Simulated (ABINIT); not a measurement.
# CdO2: single point with PBEsol

CdO2:

```
Cd O
1.0
     3.47623    0.00000    0.00000
    -1.73811    3.01050    0.00000
     0.00000    0.00000    4.14808
Cd O
1 2
Direct
  0.00000 0.00000 0.00000
  0.33333 0.66667 0.24422
  0.66667 0.33333 0.75578
```

The cell comes from a database or a generator and needn't be the stable form of this composition.

```json
{
  "Program": "ABINIT 10.8.3 (patched build)",
  "Task": "single point",
  "Functional": "PBEsol",
  "Potentials or basis": "PseudoDojo NC SR PBEsol v0.4.1 standard",
  "Cutoff": "1388 eV",
  "k mesh": "9 × 9 × 7",
  "Occupations": "fermi-dirac, width 0.05 eV",
  "Spin": "no spin polarisation"
}
```

The pressure is -10.5 GPa, the largest force is 0.306 eV/Å and the band gap on the k mesh is none (metal or under the smearing width). The valence electrons inside the program's atomic spheres are Cd 17.08; O 5.79.

Forces in eV/Å, atoms in the order of the input:
```
Cd   0.000  0.000  0.000
O    0.000  0.000 -0.306
O    0.000  0.000  0.306
```

Stress tensor (GPa, compression positive):
```
-11.12   0.00   0.00
  0.00 -11.12   0.00
  0.00   0.00  -9.28
```

Levels at points of the mesh, in eV from the Fermi level:
| k point | band 13 | band 14 | band 15 | band 16 | band 17 | band 18 | band 19 | band 20 |
| --- | --- | --- | --- | --- | --- | --- | --- | --- |
| (0.00, 0.00, 0.00) | -0.95 | -0.95 | -0.06 | -0.06 | 0.04 | 3.22 | 8.38 | 13.53 |

Wall time 5.1 min on 1 thread of Arm Neoverse V2 (shared host), peak memory 0.19 GiB.
